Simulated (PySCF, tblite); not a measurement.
# C₆H₈ClFGe: geometry, infrared bands and NMR shifts

Wanted: the infrared bands and NMR shifts of C₆H₈ClFGe (`C=C1C=C(F)[CH2][Ge@@H]([Cl])[CH2]1`), by calculation.

Computed with tblite 0.8.0 and PySCF 2.14.0, with density-fitted response routines of our own, on a single molecule in the gas phase. Atoms count from 0, in the outputs and in this text.

## (1) The starting structure

17 atoms, charge 0, multiplicity 1; geometry from: force field or distance geometry start.

Bonds of the start (Å): C0–C1 1.35, C1–C2 1.42, C2–C3 1.31, C3–F4 1.36, C3–C5 1.48, C5–Ge6 1.92, Ge6–Cl7 2.15, Ge6–C8 1.94, C8–C1 1.51, C0–H9 1.07, C0–H10 1.06, C2–H11 1.11, C5–H12 1.13, C5–H13 1.11, Ge6–H14 1.55, C8–H15 1.10, C8–H16 1.09.

## (2) Optimising the geometry with GFN2-xTB

What the job is given:

```
{"job": {"kind": "relax", "xc": "GFN2-xTB", "basis": "xTB"}, "charge": 0, "multiplicity": 1}
C      2.465400    -0.021100    -0.083800
C      1.153900     0.037000    -0.414900
C      0.462400     1.272900    -0.525900
C     -0.737500     1.547800    -0.066800
F     -1.221300     2.802500    -0.290300
C     -1.621500     0.644200     0.703500
Ge    -1.097600    -1.194600     0.593900
Cl    -2.688400    -2.394500    -0.223200
C      0.393400    -1.241700    -0.650200
H      2.926500    -0.988000    -0.000700
H      3.049900     0.845200     0.100600
H      0.966300     2.092100    -1.070400
H     -2.639500     0.718400     0.228800
H     -1.733400     1.001400     1.750600
H     -0.694700    -1.724900     1.988600
H      1.033100    -2.101200    -0.394400
H     -0.024100    -1.283500    -1.655500
```

Run with:

```
$ OMP_NUM_THREADS=1 python probes_run.py task.json out
```

This one command runs all jobs of the session in turn.

Log:

```text
step      E/eV     max force
  0    -765.31657    2.350
  1    -765.44934    1.762
  2    -765.49161    0.542
  3    -765.51238    0.457
  4    -765.54167    0.368
  5    -765.55442    0.383
  6    -765.56429    0.230
  7    -765.57043    0.230
  8    -765.57514    0.221
  9    -765.57943    0.218
 10    -765.58313    0.169
 11    -765.58610    0.112
 12    -765.58819    0.107
 13    -765.58996    0.111
 14    -765.59174    0.101
 15    -765.59342    0.097
 16    -765.59481    0.086
 17    -765.59582    0.081
 18    -765.59653    0.073
 19    -765.59706    0.060
 20    -765.59752    0.053
 21    -765.59787    0.049
 22    -765.59811    0.038
 23    -765.59830    0.032
 24    -765.59850    0.031
 25    -765.59869    0.032
 26    -765.59886    0.033
 27    -765.59902    0.030
 28    -765.59921    0.033
 29    -765.59943    0.038
 30    -765.59966    0.048
 31    -765.59990    0.050
 32    -765.60022    0.056
 33    -765.60069    0.064
 34    -765.60127    0.061
 35    -765.60177    0.044
 36    -765.60207    0.037
 37    -765.60228    0.033
 38    -765.60257    0.042
 39    -765.60299    0.057
 40    -765.60345    0.062
 41    -765.60383    0.049
 42    -765.60414    0.043
 43    -765.60449    0.046
 44    -765.60503    0.069
 45    -765.60576    0.073
 46    -765.60654    0.059
 47    -765.60719    0.061
 48    -765.60777    0.054
 49    -765.60841    0.068
 50    -765.60911    0.072
 51    -765.60985    0.061
 52    -765.61062    0.065
 53    -765.61142    0.073
 54    -765.61198    0.117
 55    -765.61265    0.076
 56    -765.61318    0.055
 57    -765.61407    0.067
 58    -765.61461    0.083
 59    -765.61579    0.087
 60    -765.61652    0.056
 61    -765.61701    0.054
 62    -765.61726    0.041
 63    -765.61752    0.053
 64    -765.61780    0.037
 65    -765.61818    0.032
 66    -765.61837    0.042
 67    -765.61866    0.048
 68    -765.61888    0.033
 69    -765.61909    0.036
 70    -765.61930    0.031
 71    -765.61954    0.049
 72    -765.61980    0.055
 73    -765.62006    0.057
 74    -765.62036    0.043
 75    -765.62061    0.048
 76    -765.62093    0.053
 77    -765.62120    0.054
 78    -765.62144    0.057
 79    -765.62165    0.035
 80    -765.62181    0.051
 81    -765.62203    0.037
 82    -765.62226    0.047
 83    -765.62265    0.051
 84    -765.62298    0.069
 85    -765.62346    0.065
 86    -765.62382    0.048
 87    -765.62420    0.050
 88    -765.62467    0.061
 89    -765.62535    0.097
 90    -765.62615    0.101
 91    -765.62681    0.062
 92    -765.62722    0.043
 93    -765.62747    0.036
 94    -765.62767    0.032
 95    -765.62787    0.033
 96    -765.62807    0.039
 97    -765.62824    0.035
 98    -765.62839    0.025
 99    -765.62851    0.018
100    -765.62860    0.015
101    -765.62865    0.016
102    -765.62870    0.015
103    -765.62876    0.015
104    -765.62881    0.016
105    -765.62884    0.012
106    -765.62886    0.009
```

The steps of the relaxation: (not every step is listed)

| step | energy from step 0 (eV) | largest force (eV/Å) |
| --- | --- | --- |
| 0 | 0.0000 | 2.3502 |
| 1 | -0.1328 | 1.7621 |
| 2 | -0.1750 | 0.5422 |
| 3 | -0.1958 | 0.4573 |
| 4 | -0.2251 | 0.3679 |
| 5 | -0.2379 | 0.3834 |
| 6 | -0.2477 | 0.2296 |
| 7 | -0.2539 | 0.2301 |
| 8 | -0.2586 | 0.2215 |
| 17 | -0.2793 | 0.0809 |
| 26 | -0.2823 | 0.0333 |
| 35 | -0.2852 | 0.0442 |
| 44 | -0.2885 | 0.0687 |
| 53 | -0.2948 | 0.0728 |
| 62 | -0.3007 | 0.0413 |
| 71 | -0.3030 | 0.0494 |
| 80 | -0.3052 | 0.0510 |
| 89 | -0.3088 | 0.0971 |
| 98 | -0.3118 | 0.0253 |
| 101 | -0.3121 | 0.0165 |
| 102 | -0.3121 | 0.0154 |
| 103 | -0.3122 | 0.0146 |
| 104 | -0.3122 | 0.0158 |
| 105 | -0.3123 | 0.0117 |
| 106 | -0.3123 | 0.0093 |

Close pairs (by a distance rule), those that changed most:

| bond | before (Å) | after (Å) | change (Å) |
| --- | --- | --- | --- |
| C5–Ge6 | 1.915 | 1.988 | +0.073 |
| Ge6–C8 | 1.942 | 1.987 | +0.045 |
| Ge6–Cl7 | 2.154 | 2.113 | -0.041 |
| C1–C2 | 1.421 | 1.455 | +0.035 |
| C5–H12 | 1.126 | 1.095 | -0.031 |
| Ge6–H14 | 1.546 | 1.522 | -0.024 |
| C2–H11 | 1.105 | 1.082 | -0.023 |
| C0–C1 | 1.354 | 1.333 | -0.021 |

The next job starts from the end point, and lists it.

## (3) Harmonic vibrations with GFN2-xTB

What the job is given:

```
{"job": {"kind": "ir", "xc": "GFN2-xTB", "basis": "xTB"}, "charge": 0, "multiplicity": 1}
C      2.544869    -0.064994    -0.360880
C      1.213546     0.004241    -0.379087
C      0.556151     1.296140    -0.250603
C     -0.708569     1.538759     0.085963
F     -1.084927     2.846869     0.159358
C     -1.832434     0.626517     0.427681
Ge    -1.135685    -1.210180     0.731292
Cl    -2.615886    -2.630947     0.227283
C      0.376825    -1.226965    -0.557733
H      3.064168    -1.003866    -0.446112
H      3.157406     0.813129    -0.247759
H      1.188188     2.158658    -0.415773
H     -2.549310     0.612758    -0.400114
H     -2.363796     1.038387     1.288248
H     -0.737941    -1.457484     2.179301
H      0.997191    -2.120221    -0.496846
H     -0.076793    -1.208771    -1.554129
```

Log:

```text
mode    cm-1     km/mol
  1      45.5      2.87
  2      66.4      0.43
  3     107.2      4.26
  4     150.6      1.96
  5     172.8      0.92
  6     222.8      6.82
  7     305.0      6.16
  8     316.8      4.62
  9     373.6     63.74
 10     414.5      3.19
 11     441.5      1.25
 12     499.4     14.00
 13     510.3      7.08
 14     550.1     35.87
 15     618.9    144.76
 16     645.7     24.68
 17     673.1     20.06
 18     703.0     26.07
 19     743.1     66.75
 20     787.1     94.05
 21     853.9     22.28
 22     867.9     13.38
 23     878.6     19.14
 24     927.7     14.28
 25     990.5     30.93
 26    1066.2    105.48
 27    1090.5      1.81
 28    1099.3     12.75
 29    1177.0     22.76
 30    1202.6     77.20
 31    1287.0      7.06
 32    1316.7     83.05
 33    1411.5      0.54
 34    1422.1     13.87
 35    1433.2      2.61
 36    1661.4      9.69
 37    1699.4    102.76
 38    1840.8    342.96
 39    2913.5      4.50
 40    2917.1     45.41
 41    2964.1     11.67
 42    2988.8     17.73
 43    3073.9     16.72
 44    3107.5     14.54
 45    3135.1     36.42
```

The strongest bands and the atoms that carry them (share of the mass-weighted mode):

| cm⁻¹ | km/mol | atoms |
| --- | --- | --- |
| 619 | 144.8 | H14 83 % |
| 743 | 66.8 | C5 22 %, H13 22 %, H12 19 %, H14 19 % |
| 787 | 94.0 | C8 27 %, H15 23 %, H16 22 % |
| 1066 | 105.5 | C3 39 %, H13 34 %, F4 15 % |
| 1203 | 77.2 | H13 34 %, C5 24 %, H12 18 % |
| 1317 | 83.0 | C1 28 %, C2 20 %, H11 19 %, C3 17 % |
| 1699 | 102.8 | C3 51 %, C2 45 % |
| 1841 | 343.0 | H14 98 % |

## (4) Shielding tensors: PBE0/pcSseg-1

Same as in step 3 but for these lines:

```diff
@@ -1,2 +1,2 @@
-{"job": {"kind": "ir", "xc": "GFN2-xTB", "basis": "xTB"}, "charge": 0, "multiplicity": 1}
+{"job": {"kind": "nmr", "xc": "PBE0", "basis": "pcSseg-1"}, "charge": 0, "multiplicity": 1}
 C      2.544869    -0.064994    -0.360880
```

Level: GIAO PBE0/pcSseg-1 NMR shielding, non-relativistic, gas phase.

Log:

```text
coarse grid: 69888 points
cycle   1  E = -2869.3208769053  dE =  5.913e-01  |g| = 1.065e+00  |ddm| = 4.088e+00
cycle   2  E = -2869.2091645057  dE =  1.117e-01  |g| = 1.286e+00  |ddm| = 1.581e+00
cycle   3  E = -2869.4444694639  dE = -2.353e-01  |g| = 1.914e-01  |ddm| = 1.089e+00
cycle   4  E = -2869.4520590590  dE = -7.590e-03  |g| = 9.579e-02  |ddm| = 2.663e-01
cycle   5  E = -2869.4542152305  dE = -2.156e-03  |g| = 1.565e-02  |ddm| = 9.064e-02
cycle   6  E = -2869.4542654066  dE = -5.018e-05  |g| = 5.283e-03  |ddm| = 1.711e-02
cycle   7  E = -2869.4542708770  dE = -5.470e-06  |g| = 1.595e-03  |ddm| = 5.525e-03
final grid: 146616 points
cycle   8  E = -2869.4542342711  dE =  1.429e-07  |g| = 2.126e-03  |ddm| = 4.636e-03
cycle   9  E = -2869.4542335112  dE =  7.599e-07  |g| = 3.036e-03  |ddm| = 4.215e-03
cycle  10  E = -2869.4542350173  dE = -1.506e-06  |g| = 2.395e-04  |ddm| = 2.454e-03
cycle  11  E = -2869.4542350309  dE = -1.357e-08  |g| = 5.939e-05  |ddm| = 2.456e-04
cycle  12  E = -2869.4542350317  dE = -7.949e-10  |g| = 1.023e-05  |ddm| = 6.046e-05
converged SCF energy = -2869.4542350317

GIAO shielding tensors (ppm)
atom      isotropic    diamagn.    paramagn.     s11        s22        s33       span
  0 C       65.507     250.134    -184.627    -33.052     87.367    142.206    175.258
  1 C       43.205     260.335    -217.130    -71.643     40.681    160.577    232.220
  2 C       68.685     253.837    -185.152    -15.950     82.684    139.320    155.269
  3 C       17.699     252.497    -234.798    -70.339     56.922     66.513    136.852
  4 F      241.904     477.514    -235.610    158.112    273.924    293.676    135.564
  5 C      164.165     254.617     -90.452    148.051    159.556    184.887     36.836
  6 Ge    1307.715    2755.892   -1448.177   1203.646   1300.013   1419.486    215.841
  7 Cl     995.390    1147.725    -152.335    976.837    990.271   1019.061     42.224
  8 C      157.640     249.088     -91.447    140.470    152.369    180.082     39.612
  9 H       26.502      30.426      -3.923     23.198     24.708     31.601      8.404
 10 H       26.574      30.650      -4.076     23.571     24.914     31.238      7.667
 11 H       25.439      31.720      -6.281     22.512     24.981     28.824      6.312
 12 H       29.306      29.281       0.025     24.349     28.610     34.959     10.610
 13 H       29.398      28.893       0.505     24.364     28.297     35.534     11.171
 14 H       26.041      28.133      -2.092     19.047     21.561     37.514     18.467
 15 H       29.215      31.242      -2.027     24.238     28.563     34.843     10.605
 16 H       29.369      30.012      -0.643     24.922     28.505     34.679      9.757
```

Run time: 1.8 min. Hardware: 1 thread of Arm Neoverse N1, shared host; peak memory 1.1 GiB.

Shifts follow as δ = σ(reference) − σ, with reference shieldings (ppm) from runs at the same level and on the same kind of geometry: ¹H TMS 31.72, ¹³C TMS 186.9, ¹⁹F CFCl3 170.9, ⁷³Ge GeMe4 1331, ³⁵Cl HCl 950. The references are single molecules in the gas phase, so shifts against H2O, NH3, PH3, H3PO4 or CFCl3 are not on the usual liquid scales and can be off by tens of ppm.

| atoms | environment | σ (ppm) | δ (ppm) |
| --- | --- | --- | --- |
| C3 | fully substituted alkene carbon | 17.7 | 169.2 |
| C1 | fully substituted alkene carbon | 43.2 | 143.7 |
| C0 | terminal =CH2 carbon | 65.5 | 121.4 |
| C2 | alkene CH | 68.7 | 118.2 |
| C8 | allylic sp3 CH2 bonded to Ge | 157.6 | 29.3 |
| C5 | allylic sp3 CH2 bonded to Ge | 164.2 | 22.8 |
| H11 | hydrogen on an alkene CH | 25.44 | 6.28 |
| H14 | hydrogen on a germanium bonded to 2 C, Cl, in a 6-membered ring | 26.04 | 5.68 |
| H9 | hydrogen on a terminal =CH2 carbon | 26.50 | 5.21 |
| H10 | hydrogen on a terminal =CH2 carbon | 26.57 | 5.14 |
| H15 | hydrogen on an allylic sp3 CH2 bonded to Ge | 29.21 | 2.50 |
| H12 | hydrogen on an allylic sp3 CH2 bonded to Ge | 29.31 | 2.41 |
| H16 | hydrogen on an allylic sp3 CH2 bonded to Ge | 29.37 | 2.35 |
| H13 | hydrogen on an allylic sp3 CH2 bonded to Ge | 29.40 | 2.32 |
| F4 | vinylic fluorine | 241.9 | -71.0 |
| Ge6 | germanium bonded to 2 C, Cl, H, in a 6-membered ring | 1308 | 23 |
| Cl7 | chlorine bonded to Ge | 995 | -46 |

Charges from the same density, by scheme (e):

| atoms | Mulliken | IAO | Hirshfeld | ESP fit |
| --- | --- | --- | --- | --- |
| C0 | -0.05 | -0.33 | -0.11 | -0.65 |
| C1 | -0.38 | 0.02 | 0.00 | 0.41 |
| C2 | -0.08 | -0.23 | -0.09 | -0.56 |
| C3 | 0.25 | 0.29 | 0.09 | 0.47 |
| F4 | -0.29 | -0.28 | -0.09 | -0.24 |
| C5 | -0.46 | -0.54 | -0.16 | -0.43 |
| Ge6 | 0.67 | 0.84 | 0.40 | 0.40 |
| Cl7 | -0.34 | -0.31 | -0.16 | -0.21 |
| C8 | -0.33 | -0.51 | -0.15 | -0.45 |

Mayer bond orders: C0–C1 1.92, C1–C2 1.04, C2–C3 1.80, C3–F4 0.87, C3–C5 1.03, C5–Ge6 0.93, Ge6–Cl7 0.96, Ge6–C8 0.96, C8–C1 1.01.

Ring of atoms C1, C2, C3, C5, Ge6, C8: NICS(0) -1.9, NICS(1) -2.3, NICS(1)zz 3.2 ppm (means of both faces).

Orbitals, density, ELF and potential are computed afterwards from the orbital file.

Frontier orbitals at PBE0/pcSseg-1, with the share of their density that lies nearest to each atom:

| orbital | energy (eV) | lies on |
| --- | --- | --- |
| HOMO | -6.65 | C0 27 %; C3 19 %; C1, C2 about 14 % each |
| LUMO | -0.88 | C0, C3 about 22 % each; C1 16 %; C2 10 % |

ELF in a plane through or near 9 of the atoms.

Ten even steps from '0' (0.00) to '9' (1.00):
```
0000000000000000000000000000
0000000000000000000000000000
0000000000000000000000000000
0000000000000046642000000000
0000000006970068586200000000
0000000029996027585100000000
0000010008998552520010000000
0000699700548485485553100000
0001799942586554833553000000
0000267548236201564531000000
0000146328217312588510000000
0001699963487673212200000000
0001899940373592322455420000
0000388403999664237778862000
0000000006999411267335863000
0000000002785000278668852000
0000000000000000257887520000
0000000000000000023433100000
0000000000000000000000000000
0000000000000000000000000000
```
The map spans 11.5 Å across and 10.9 Å up, centred on the molecule. Atoms in the plane (x, y in Å): C0 (-2.6, -0.1), C1 (-1.3, 0.0), C2 (-0.6, 1.3), C3 (0.7, 1.5), F4 (1.1, 2.9), C5 (1.9, 0.6), Cl7 (2.6, -2.6), H11 (-1.3, 2.1), H15 (-1.1, -2.1).

log10 of the density (e/Å³) in the same plane.

Ten even steps from ' ' (-4.0) to '@' (1.6):
```
                                                        
                                ..                      
                          ::----==--::..                
                ....::::::--++****++==--..              
              ..::--========**%%%%##**==::..            
          ..::::--++****++++**%%%%##**==--::..          
      ..::------==++######**######**++======--::        
    ..::====++++==++**##@@####@@####****++++==::..      
    ::--==++**********######****####@@##**++==--..      
    ::--==****######%%%%##**++++**####**++++--::..      
    ::--==**########%%%%##**++++********++==--::..      
    ::--==**####******######****####**++====--::..      
    ..--==++****++++**########**%%##****++++====--..    
      ::--========++**####**********########**==--::    
        ..::::::--==++****++==++++**##%%%%##**++==::..  
            ....::--======----====++**######**++--::    
                  ..::::::::::--====++****++++==--..    
                              ..::--========--::..      
                                ....::::::::::..        
                                    ........            
```
The map spans 11.5 Å across and 10.9 Å up, centred on the molecule. Atoms in the plane (x, y in Å): C0 (-2.6, -0.1), C1 (-1.3, 0.0), C2 (-0.6, 1.3), C3 (0.7, 1.5), F4 (1.1, 2.9), C5 (1.9, 0.6), Cl7 (2.6, -2.6), H11 (-1.3, 2.1), H15 (-1.1, -2.1).

On the surface of density 0.002 e/bohr³ the electrostatic potential runs from -0.75 V near F4 to 1.07 V near H14.

## (5) Results

```
                                 quantity                                               value
strongest single infrared mode (GFN2-xTB)                               1841 cm⁻¹, 343 km/mol
             zero-point energy (GFN2-xTB)                                       73.9 kcal/mol
   ¹³C shifts against TMS (PBE0/pcSseg-1)          169.2, 143.7, 121.4, 118.2, 29.3, 22.8 ppm
    ¹H shifts against TMS (PBE0/pcSseg-1)  6.28, 5.68, 5.21, 5.14, 2.50, 2.41, 2.35, 2.32 ppm
 ¹⁹F shifts against CFCl3 (PBE0/pcSseg-1)                                           -71.0 ppm
⁷³Ge shifts against GeMe4 (PBE0/pcSseg-1)                                              23 ppm
  ³⁵Cl shifts against HCl (PBE0/pcSseg-1)                                             -46 ppm
    surface potential, least and greatest                                  -0.75 V and 1.07 V
```

**Reading.** Relaxing lowered the energy by 0.312 eV in 106 steps; the close pair that moved most is C5–Ge6, from 1.915 to 1.988 Å. No mode is imaginary among the 45: a minimum at this level. The strongest single mode, at 1841 cm⁻¹, moves mainly H14. Unscaled tight-binding wavenumbers are off by several per cent, some by more. Its intensities can rank the bands wrongly. The most deshielded hydrogen is H11 (hydrogen on an alkene CH), at 6.28 ppm: a vinylic proton, deshielded by the sp2 carbon and the C=C anisotropy. At PBE0/pcSseg-1: Shielding is most anisotropic at C1 (span 232 ppm, paramagnetic term -217 ppm). At PBE0/pcSseg-1, counted by nearest atom on the grid, the HOMO lies on C0 27 %; C3 19 %, the LUMO on C0, C3 about 22 % each; C1 16 %. Spin-orbit coupling is left out, which matters for shieldings and couplings at and beside the heavy atoms.
